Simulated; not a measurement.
# A bilayer of two InAs sheets of the honeycomb type: two sheets slid over each other, part 2 of 4

How does the energy of a bilayer of two InAs sheets of the honeycomb type (4 atoms in the cell) change over two coordinates at once? A grid of runs gives the map.

DFT PBE+D3(BJ), scalar-relativistic, plane waves, PAW.

### Step 4. The lower layer alone in the bilayer's cell

The cell repeats along c, and a dipole correction in the vacuum removes the field between the copies.

input.yaml

```yaml
crystal:
  lattice:
    - [4.3353547912, 0.0, 0.0]
    - [-2.1676773956, 3.7545273836, 0.0]
    - [0.0, 0.0, 18.8390652132]
  atoms:
    - { symbol: In, position: [0.3333333333, 0.6666666667, 0.2744049425] }
    - { symbol: As, position: [0.6666666667, 0.3333333333, 0.238865355] }
basis:
  ecutwfc: 420
kpoints:
  mp_grid: { grid: [6, 6, 1] }
hamiltonian:
  xc: pbe
  pseudopotentials: { kind: paw, paw: { folder: soft_1 } }
  dispersion: d3bj
scf:
  occupations: { method: gaussian, width: 0.05 }
output:
  forces: true
  eigenvalues: true
efield:
  axis: 3
  dipole_correction: true
  ramp_width: 0.04
```

Run with:

```console
> dft run input.yaml --threads 1 --pin off --max-ram 3072MiB --backend cpu --events-out ev --progress --plain --runs-dir out
```

The log of the run:

```text
Warning: RAYON_NUM_THREADS=1 ignored (pool sized by the plan → 1); use --threads N
Engine: dft, aarch64-unknown-linux-gnu
Pseudopotentials: kind: paw
Pseudopotential: In, paw, valence charge 13, recommended cutoff 420 eV (normal), <dir>
Pseudopotential: As, paw, valence charge 15, recommended cutoff 420 eV (normal), <dir>
Functional definition: PBE
  parameter kappa = 0.804
  parameter beta = 0.06672455060314922
  exchange = pbe_x(kappa = kappa, mu = beta*pi^2/3)
  correlation = pbe_c(beta = beta)
Crystal: 2 atoms, lattice volume = 306.647 Å³
Basis set: ecut = 420 eV, 6021 PW (Γ), exchange–correlation on 60×60×256 points (8 copies of the dense FFT grid, shifted against one another)
Bands: 18, of which v1, the nominal top of the filled ones, is band 14 counted from 1 (13 counted from 0)
Symmetry: 6 space group operations
Space group: P3m1 (ITA 156), of the structure as read, at distance tolerance 6.7e-5 Å
k-points: 7 of 36 (time reversal used)
Non-local potential: In, projectors of the file, l = 0: 2, l = 1: 2, l = 2: 2, l = 3: 1
Non-local potential: As, projectors of the file, l = 0: 2, l = 1: 2, l = 2: 3, l = 3: 1
PAW form: soft (Blöchl's): semilocal exchange-correlation on the pseudo side does not see the compensation charge
PAW one-centre angular grid: In, 590 points (default); XC on 64 Gauss nodes
PAW one-centre angular grid: As, 590 points (default); XC on 64 Gauss nodes
Initial density: superposition of atomic densities (neutral atoms: chi_scale 0, normalization atom)
Initial wavefunctions: pseudopotential atomic-orbital guess
Functional: x = pbe(κ = 0.804, μ = 0.2195149727645171), c = pbe(β = 0.06672455060314922)
SCF iter   1: F=—  HF=-10454.439206 eV  |F-HF|=—  |Δ(HF+E_count)|=         —  Δρ=1.47e-2  dr2=1.74e0  ethr=3.10e-3  p=0.000 e·Å  D=7.00e-7 V/Å  ΔV_dip=-0.00 eV  dr2_dipole=8.37e-2  V_vac-E_F(+/−)=5.94/5.94 eV  ⟨swp⟩=7.4  Hψ=753  notcnv=0
efield: sawtooth ramp at fractional position 0.7366 (placed from the atoms, in the widest stretch of the axis that holds none; the zero of the levels goes with the place), width 0.0400; the density the first Hamiltonian is built on has a dipole p = 0.000 e·Å; the dipole correction subtracts the counter field D = 7.00e-7 V/Å, which shifts the + side's vacuum level by -0.00 eV against the − side's; the planar-averaged density in the ramp window peaks in size at 8.9e-7 e/Å³
preconditioner: auto → Resta (q_TF=auto, 1.831 Å⁻¹)  ε∞=1.4  [insulator: Δε(μ)=1.139 eV  Ē_g=13.586 eV  σ=0.050 eV  W_gap=1.00  n_scr=40 (ndim 8)  ℏωp=9.0 eV  f_vac=0.729  D(μ)=0.00/eV (n_scr^D=0)  ε∞_Penn≈1.4  vacuum switching on, ρ_ref=1.3e-2 e/Å³]
SCF iter   2: F=—  HF=-10454.154200 eV  |F-HF|=—  |Δ(HF+E_count)|=   2.85e-1  Δρ=8.35e-3  dr2=8.07e-1  ethr=3.10e-3  p=0.199 e·Å  D=1.18e-1 V/Å  ΔV_dip=-2.21 eV  dr2_dipole=1.29e-1  V_vac-E_F(+/−)=3.67/5.89 eV  ⟨swp⟩=3.3  Hψ=310  notcnv=0
SCF iter   3: F=—  HF=-10454.011879 eV  |F-HF|=—  |Δ(HF+E_count)|=   1.42e-1  Δρ=4.48e-3  dr2=1.11e-1  ethr=2.88e-3  p=0.047 e·Å  D=2.77e-2 V/Å  ΔV_dip=-0.52 eV  dr2_dipole=1.00e-2  V_vac-E_F(+/−)=4.67/5.20 eV  ⟨swp⟩=4.0  Hψ=297  notcnv=0
SCF iter   4: F=—  HF=-10453.994820 eV  |F-HF|=—  |Δ(HF+E_count)|=   1.71e-2  Δρ=1.66e-3  dr2=9.22e-3  ethr=3.96e-4  p=0.081 e·Å  D=4.80e-2 V/Å  ΔV_dip=-0.90 eV  dr2_dipole=9.75e-5  V_vac-E_F(+/−)=4.24/5.14 eV  ⟨swp⟩=3.0  Hψ=199  notcnv=0
SCF iter   5: F=—  HF=-10453.994413 eV  |F-HF|=—  |Δ(HF+E_count)|=   4.07e-4  Δρ=3.49e-4  dr2=2.57e-4  ethr=3.29e-5  p=0.085 e·Å  D=5.04e-2 V/Å  ΔV_dip=-0.95 eV  dr2_dipole=5.91e-7  V_vac-E_F(+/−)=4.10/5.05 eV  ⟨swp⟩=2.0  Hψ=176  notcnv=0
SCF iter   6: F=—  HF=-10453.994548 eV  |F-HF|=—  |Δ(HF+E_count)|=   1.35e-4  Δρ=8.03e-5  dr2=1.45e-5  ethr=9.18e-7  p=0.085 e·Å  D=5.04e-2 V/Å  ΔV_dip=-0.95 eV  dr2_dipole=2.02e-8  V_vac-E_F(+/−)=4.09/5.04 eV  ⟨swp⟩=3.0  Hψ=218  notcnv=0
SCF iter   7: F=—  HF=-10453.994602 eV  |F-HF|=—  |Δ(HF+E_count)|=   5.32e-5  Δρ=2.00e-5  dr2=1.25e-6  ethr=5.16e-8  p=0.085 e·Å  D=5.04e-2 V/Å  ΔV_dip=-0.95 eV  dr2_dipole=5.34e-8  V_vac-E_F(+/−)=4.08/5.03 eV  ⟨swp⟩=2.0  Hψ=224  notcnv=0
SCF iter   8: F=-10453.994602 eV  HF=-10453.994602 eV  |F-HF|=2.95e-8  |Δ(HF+E_count)|=   3.09e-8  Δρ=5.22e-6  dr2=7.05e-8  ethr=3.57e-10  p=0.086 e·Å  D=5.05e-2 V/Å  ΔV_dip=-0.95 eV  dr2_dipole=8.81e-10  V_vac-E_F(+/−)=4.08/5.04 eV  ⟨swp⟩=5.9  Hψ=694  notcnv=0
SCF 1 converged in 8 iterations: F = -10453.994602 eV  dr2 = 7.05e-8
SCF converged after 8 iterations
Free energy (F): -10453.994602 eV
Harris-Foulkes:  -10453.994602 eV  (|F-HF|=2.95e-8)
Internal energy: -10453.994602 eV  (E = F + TS)
E sigma→0 (E₀):  -10453.994602 eV
Fermi energy:    -2.362326 eV
Dipole field:    D = 0.050502 V/Å  (p = 0.085582 e·Å, saw-weighted, corrected)
Work function:   Φ+ = 4.0845 eV   Φ− = 5.0359 eV
Levels:          The Fermi level and band energies are counted from a zero that moves with the ramp; work functions are not
--- Per-component energies (eV) ---
  E_band       = -593.466984
  E_kinetic    = 313.899192
  E_local      = -14120.831389  (includes V_loc(G=0)·N_el)
  E_nonlocal   = -66.450254
  E_hartree    = 6914.778353
  E_xc         = -212.147059
  E_vxc        = -161.329027  (∫ρ·V_xc dr)
  E_paw        = -6222.009596  (= ΣΔE_a)
  E_vpaw       = -388.346297  (= ΣTr[D̂ρ^β])
  E_aug_tail   = 0.000143  (compensation charges beyond the density's cutoff)
  E_efield     = 0.002161  (sawtooth field / dipole correction)
  E_vefield    = 0.038135  (∫n·V_field dr)
  E_ewald      = 2939.030853
  E_disp       = -0.267006  (pairwise vdW)
  E_smearing   = -0.000000  (= −TS)
  E_closure    = -0.000000  (closes the sum)
  Σ components = -10453.994602   (vs F -10453.994602, Δ=0.00e0)
--- Forces (eV/Å), atoms counted from 1 ---
  atom   1  In    -0.00000000    -0.00000000     0.01115257
  atom   2  As     0.00000000     0.00000000    -0.01124437
  max |Σ_I F_I| component: 9.18e-5 eV/Å
--- Band table (eV; the first three rows and the last of 7) ---
  k-point 0: bands = ["-37.2315", "-37.2315", "-37.2023", "-37.2023", "-37.1978", "-16.8680", "-16.7607", "-16.7607", "-16.6768", "-16.6768", "-13.1914", "-5.0788", "-2.7901", "-2.7901", "-1.9365", "0.3893", "1.9744", "2.2075"]
  k-point 1: bands = ["-37.2315", "-37.2314", "-37.2023", "-37.2023", "-37.1978", "-16.8655", "-16.7685", "-16.7552", "-16.6806", "-16.6690", "-12.9830", "-5.4939", "-3.9361", "-3.1784", "-0.7031", "0.5996", "1.8678", "2.2753"]
  k-point 2: bands = ["-37.2317", "-37.2313", "-37.2024", "-37.2022", "-37.1977", "-16.8733", "-16.7719", "-16.7480", "-16.6876", "-16.6490", "-12.4650", "-7.0115", "-3.7779", "-3.6806", "-0.6938", "0.2489", "2.3374", "3.1677"]
  k-point 6: bands = ["-37.2316", "-37.2314", "-37.2024", "-37.2023", "-37.1976", "-16.8707", "-16.7705", "-16.7510", "-16.6863", "-16.6458", "-11.9350", "-7.8018", "-5.3622", "-2.8381", "-1.0156", "2.2869", "2.9493", "3.4143"]
```

It took 4.2 s on 1 thread of Arm Neoverse V2, shared host; peak memory 0.4 GiB.

From the log: gap on the mesh 0.85 eV; ionisation potential 4.51 eV (top face), 5.46 eV (bottom face); electron affinity 3.66 eV (top face), 4.61 eV (bottom face); dipole along +c 0.086 e·Å per cell.

Plane-averaged electrostatic potential energy of an electron across the slab, counted from the valence-band top:

z (Å), V (eV) and a bar:
```
     0.00       5.46 ##############################
     0.29       5.46 ##############################
     0.59       5.46 ##############################
     0.88       5.46 ##############################
     1.18       5.46 ##############################
     1.47       5.46 ##############################
     1.77       5.44 ##############################
     2.06       5.42 ##############################
     2.35       5.36 ##############################
     2.65       5.24 #############################
     2.94       4.96 #############################
     3.24       4.36 ############################
     3.53       2.93 ########################
     3.83       0.37 ###################
     4.12      -1.24 ###############
     4.42      -3.10 ###########
     4.71      -5.98 ####
     5.00      -7.83 
     5.30      -6.67 ###
     5.59      -3.63 #########
     5.89      -0.49 #################
     6.18       2.24 #######################
     6.48       3.45 #########################
     6.77       4.01 ###########################
     7.06       4.27 ###########################
     7.36       4.40 ############################
     7.65       4.46 ############################
     7.95       4.49 ############################
     8.24       4.50 ############################
     8.54       4.51 ############################
     8.83       4.51 ############################
     9.13       4.51 ############################
     9.42       4.51 ############################
     9.71       4.51 ############################
    10.01       4.51 ############################
    10.30       4.51 ############################
    10.60       4.51 ############################
    10.89       4.51 ############################
```

### Step 5. Plan of the scan

Atoms count from 1 in the order of the input.

The upper layer of a bilayer is slid over the lower one; relaxed at each slide: nothing; the origin of the map has As4 above In1; the distance between the facing planes is held at 3.74 Å.

The axes are (1) slide of the upper layer along the first cell vector, from As4 above In1: 9 values from 0.000 to 0.889, periodic; (2) slide of the upper layer along the second cell vector, from As4 above In1: 9 values from 0.000 to 0.889, periodic.

Nothing else is relaxed. Points are written as (first, second).

The two vectors of the plane (Å): (4.335, 0.000, 0.000); (-2.168, 3.755, 0.000).

Of the runs on the grid, 8 are shown in the steps below; the others differ only in the two coordinates.

### Step 6. The run at (2/9, 4/9) of the map's two axes

Changes to input.yaml since step 4:

```diff
@@ -8,2 +8,4 @@
     - { symbol: As, position: [0.6666666667, 0.3333333333, 0.238865355] }
+    - { symbol: In, position: [0.2222222222, 1.4444444444, 0.5084681806] }
+    - { symbol: As, position: [0.5555555556, 1.1111111111, 0.4729285931] }
 basis:
```

Run with:

```console
> dft run input.yaml --threads 1 --pin off --max-ram 3072MiB --backend cpu --events-out ev --progress --plain --runs-dir out
```

The log of the run:

```text
Warning: RAYON_NUM_THREADS=1 ignored (pool sized by the plan → 1); use --threads N
[... 9 set-up lines as earlier in the session ...]
Crystal: 4 atoms, lattice volume = 306.647 Å³
Basis set: ecut = 420 eV, 6021 PW (Γ), exchange–correlation on 60×60×256 points (8 copies of the dense FFT grid, shifted against one another)
Bands: 34, of which v1, the nominal top of the filled ones, is band 28 counted from 1 (27 counted from 0)
Symmetry: 2 space group operations
Space group: Cm (ITA 8), of the structure as read, at distance tolerance 6.7e-5 Å
k-points: 13 of 36 (time reversal used)
[... 8 set-up lines as earlier in the session ...]
SCF iter   1: F=—  HF=-20909.060410 eV  |F-HF|=—  |Δ(HF+E_count)|=         —  Δρ=2.05e-2  dr2=3.34e0  ethr=3.10e-3  p=-0.000 e·Å  D=-1.30e-6 V/Å  ΔV_dip=0.00 eV  dr2_dipole=4.28e-1  V_vac-E_F(+/−)=5.90/5.90 eV  ⟨swp⟩=8.5  Hψ=2131  notcnv=0
efield: sawtooth ramp at fractional position 0.8537 (placed from the atoms, in the widest stretch of the axis that holds none; the zero of the levels goes with the place), width 0.0400; the density the first Hamiltonian is built on has a dipole p = -0.000 e·Å; the dipole correction subtracts the counter field D = -1.30e-6 V/Å, which shifts the + side's vacuum level by +0.00 eV against the − side's; the planar-averaged density in the ramp window peaks in size at 1.5e-6 e/Å³
preconditioner: auto → Resta (q_TF=auto, 2.055 Å⁻¹)  ε∞=2.0  [insulator: Δε(μ)=0.807 eV  Ē_g=12.986 eV  σ=0.050 eV  W_gap=1.00  n_scr=54 (ndim 8)  ℏωp=12.7 eV  f_vac=0.531  D(μ)=0.00/eV (n_scr^D=0)  ε∞_Penn≈2.0  vacuum switching on, ρ_ref=1.2e-2 e/Å³]
SCF iter   2: F=—  HF=-20908.576858 eV  |F-HF|=—  |Δ(HF+E_count)|=   4.84e-1  Δρ=1.22e-2  dr2=4.78e0  ethr=3.10e-3  p=0.343 e·Å  D=2.02e-1 V/Å  ΔV_dip=-3.81 eV  dr2_dipole=2.83e0  V_vac-E_F(+/−)=2.73/6.54 eV  ⟨swp⟩=4.1  Hψ=912  notcnv=0  defer=17
preconditioner: auto → LDOS  [insulator: Δε(μ)=0.189 eV  Ē_g=13.055 eV  σ=0.050 eV  W_gap=0.99  n_scr=54 (ndim 8)  ℏωp=12.7 eV  f_vac=0.540  D(μ)=0.23/eV (n_scr^D=2)  ε∞_Penn≈1.9  β→1.0]
SCF iter   3: F=—  HF=-20908.218569 eV  |F-HF|=—  |Δ(HF+E_count)|=   3.58e-1  Δρ=5.17e-3  dr2=1.50e-1  ethr=3.10e-3  p=0.111 e·Å  D=6.57e-2 V/Å  ΔV_dip=-1.24 eV  dr2_dipole=2.91e-2  V_vac-E_F(+/−)=4.32/5.56 eV  ⟨swp⟩=3.0  Hψ=665  notcnv=0  defer=17
SCF iter   4: F=—  HF=-20908.205295 eV  |F-HF|=—  |Δ(HF+E_count)|=   1.33e-2  Δρ=1.84e-3  dr2=2.09e-2  ethr=2.68e-4  p=0.157 e·Å  D=9.26e-2 V/Å  ΔV_dip=-1.74 eV  dr2_dipole=2.29e-4  V_vac-E_F(+/−)=3.69/5.43 eV  ⟨swp⟩=3.2  Hψ=828  notcnv=0  defer=22
SCF iter   5: F=—  HF=-20908.200104 eV  |F-HF|=—  |Δ(HF+E_count)|=   5.19e-3  Δρ=6.60e-4  dr2=6.23e-3  ethr=3.74e-5  p=0.149 e·Å  D=8.78e-2 V/Å  ΔV_dip=-1.65 eV  dr2_dipole=3.69e-4  V_vac-E_F(+/−)=3.77/5.42 eV  ⟨swp⟩=2.2  Hψ=714  notcnv=0  defer=22
SCF iter   6: F=—  HF=-20908.199294 eV  |F-HF|=—  |Δ(HF+E_count)|=   8.10e-4  Δρ=2.73e-4  dr2=5.19e-4  ethr=1.11e-5  p=0.155 e·Å  D=9.17e-2 V/Å  ΔV_dip=-1.73 eV  dr2_dipole=1.07e-4  V_vac-E_F(+/−)=3.67/5.40 eV  ⟨swp⟩=2.1  Hψ=683  notcnv=0  defer=22
SCF iter   7: F=—  HF=-20908.199361 eV  |F-HF|=—  |Δ(HF+E_count)|=   6.69e-5  Δρ=8.92e-5  dr2=4.18e-5  ethr=9.27e-7  p=0.154 e·Å  D=9.07e-2 V/Å  ΔV_dip=-1.71 eV  dr2_dipole=1.49e-5  V_vac-E_F(+/−)=3.68/5.39 eV  ⟨swp⟩=2.0  Hψ=475  notcnv=0  defer=22
SCF iter   8: F=—  HF=-20908.199454 eV  |F-HF|=—  |Δ(HF+E_count)|=   9.34e-5  Δρ=2.28e-5  dr2=1.65e-6  ethr=7.47e-8  p=0.153 e·Å  D=9.02e-2 V/Å  ΔV_dip=-1.70 eV  dr2_dipole=2.73e-7  V_vac-E_F(+/−)=3.69/5.39 eV  ⟨swp⟩=2.0  Hψ=669  notcnv=0  defer=22
SCF iter   9: F=—  HF=-20908.199457 eV  |F-HF|=—  |Δ(HF+E_count)|=   2.53e-6  Δρ=6.63e-6  dr2=1.98e-7  ethr=2.95e-9  p=0.153 e·Å  D=9.02e-2 V/Å  ΔV_dip=-1.70 eV  dr2_dipole=7.93e-8  V_vac-E_F(+/−)=3.69/5.39 eV  ⟨swp⟩=2.2  Hψ=551  notcnv=0  defer=22
SCF iter  10: F=-20908.199457 eV  HF=-20908.199457 eV  |F-HF|=2.25e-8  |Δ(HF+E_count)|=   2.89e-7  Δρ=1.73e-6  dr2=9.61e-9  ethr=1.79e-10  p=0.153 e·Å  D=9.01e-2 V/Å  ΔV_dip=-1.70 eV  dr2_dipole=6.95e-11  V_vac-E_F(+/−)=3.69/5.39 eV  ⟨swp⟩=14.6  Hψ=2096  notcnv=0
SCF 1 converged in 10 iterations: F = -20908.199457 eV  dr2 = 9.61e-9
SCF converged after 10 iterations
Free energy (F): -20908.199457 eV
Harris-Foulkes:  -20908.199457 eV  (|F-HF|=2.25e-8)
Internal energy: -20908.198558 eV  (E = F + TS)
E sigma→0 (E₀):  -20908.199008 eV
Entropy (-TS):   -0.000898 eV (-0.225 meV/atom)
Fermi energy:    -0.128607 eV
Dipole field:    D = 0.090121 V/Å  (p = 0.152722 e·Å, saw-weighted, corrected)
Work function:   Φ+ = 3.6887 eV   Φ− = 5.3865 eV
Levels:          The Fermi level and band energies are counted from a zero that moves with the ramp; work functions are not
--- Per-component energies (eV) ---
  E_band       = -1065.419587
  E_kinetic    = 627.966363
  E_local      = -26397.808445  (includes V_loc(G=0)·N_el)
  E_nonlocal   = -132.889949
  E_hartree    = 12968.364646
  E_xc         = -424.456010
  E_vxc        = -322.903163  (∫ρ·V_xc dr)
  E_paw        = -12443.992282  (= ΣΔE_a)
  E_vpaw       = -776.649779  (= ΣTr[D̂ρ^β])
  E_aug_tail   = 0.000286  (compensation charges beyond the density's cutoff)
  E_efield     = 0.006882  (sawtooth field / dipole correction)
  E_vefield    = 0.134441  (∫n·V_field dr)
  E_ewald      = 4895.342605
  E_disp       = -0.732654  (pairwise vdW)
  E_smearing   = -0.000898  (= −TS)
  E_closure    = -0.000000  (closes the sum)
  Σ components = -20908.199457   (vs F -20908.199457, Δ=0.00e0)
--- Forces (eV/Å), atoms counted from 1 ---
  atom   1  In     0.00000000     0.01883806     0.12442705
  atom   2  As     0.00000000     0.06892427    -0.03344551
  atom   3  In     0.00000000     0.03341978     0.02757215
  atom   4  As     0.00000000    -0.12118191    -0.11856540
  max |Σ_I F_I| component: 1.17e-5 eV/Å
--- Band table (eV; the first three rows and the last of 13) ---
  k-point 0: bands = ["-35.4578", "-35.4573", "-35.4357", "-35.4349", "-35.4330", "-34.6654", "-34.6644", "-34.6329", "-34.6325", "-34.6269", "-15.0705", "-14.9662", "-14.9636", "-14.8837", "-14.8787", "-14.3086", "-14.2024", "-14.2023", "-14.1186", "-14.1184", "-11.4298", "-10.6236", "-3.4731", "-2.4083", "-1.0264", "-1.0188", "-0.2276", "-0.2275", "-0.0878", "0.6373", "2.1948", "3.8349", "3.9525", "3.9830"]
  k-point 1: bands = ["-35.4579", "-35.4572", "-35.4357", "-35.4349", "-35.4329", "-34.6654", "-34.6645", "-34.6330", "-34.6325", "-34.6268", "-15.0696", "-14.9727", "-14.9579", "-14.8824", "-14.8761", "-14.3064", "-14.2097", "-14.1966", "-14.1225", "-14.1108", "-11.2206", "-10.4155", "-3.7462", "-3.0647", "-2.1436", "-1.4091", "-1.2469", "-0.6145", "1.0596", "1.9425", "2.3791", "3.5038", "3.8512", "4.3447"]
  k-point 2: bands = ["-35.4580", "-35.4571", "-35.4358", "-35.4348", "-35.4328", "-34.6652", "-34.6646", "-34.6330", "-34.6325", "-34.6267", "-15.0804", "-14.9734", "-14.9506", "-14.8893", "-14.8562", "-14.3148", "-14.2124", "-14.1891", "-14.1295", "-14.0911", "-10.7003", "-9.8985", "-5.2551", "-4.4522", "-2.0887", "-2.0104", "-1.2130", "-0.9393", "0.9668", "1.7581", "2.1762", "2.9650", "4.3254", "5.3872"]
  k-point 12: bands = ["-35.4578", "-35.4574", "-35.4357", "-35.4349", "-35.4328", "-34.6656", "-34.6643", "-34.6330", "-34.6326", "-34.6267", "-15.0786", "-14.9734", "-14.9522", "-14.8936", "-14.8482", "-14.3155", "-14.2121", "-14.1901", "-14.1295", "-14.0859", "-10.3647", "-9.5619", "-5.8382", "-5.0456", "-2.9702", "-2.1725", "-1.5961", "-0.4441", "0.9057", "1.7608", "2.9985", "3.6821", "4.5616", "4.9462"]
```

Run time: 10 s. Hardware: 1 thread of Arm Neoverse V2, shared host; peak memory 0.45 GiB.

From the log: work function 3.69 eV (top face), 5.39 eV (bottom face); gap on the mesh 0.10 eV, too small against the smearing to count; dipole along +c 0.153 e·Å per cell.

(Part 2 of 4 ends here.)
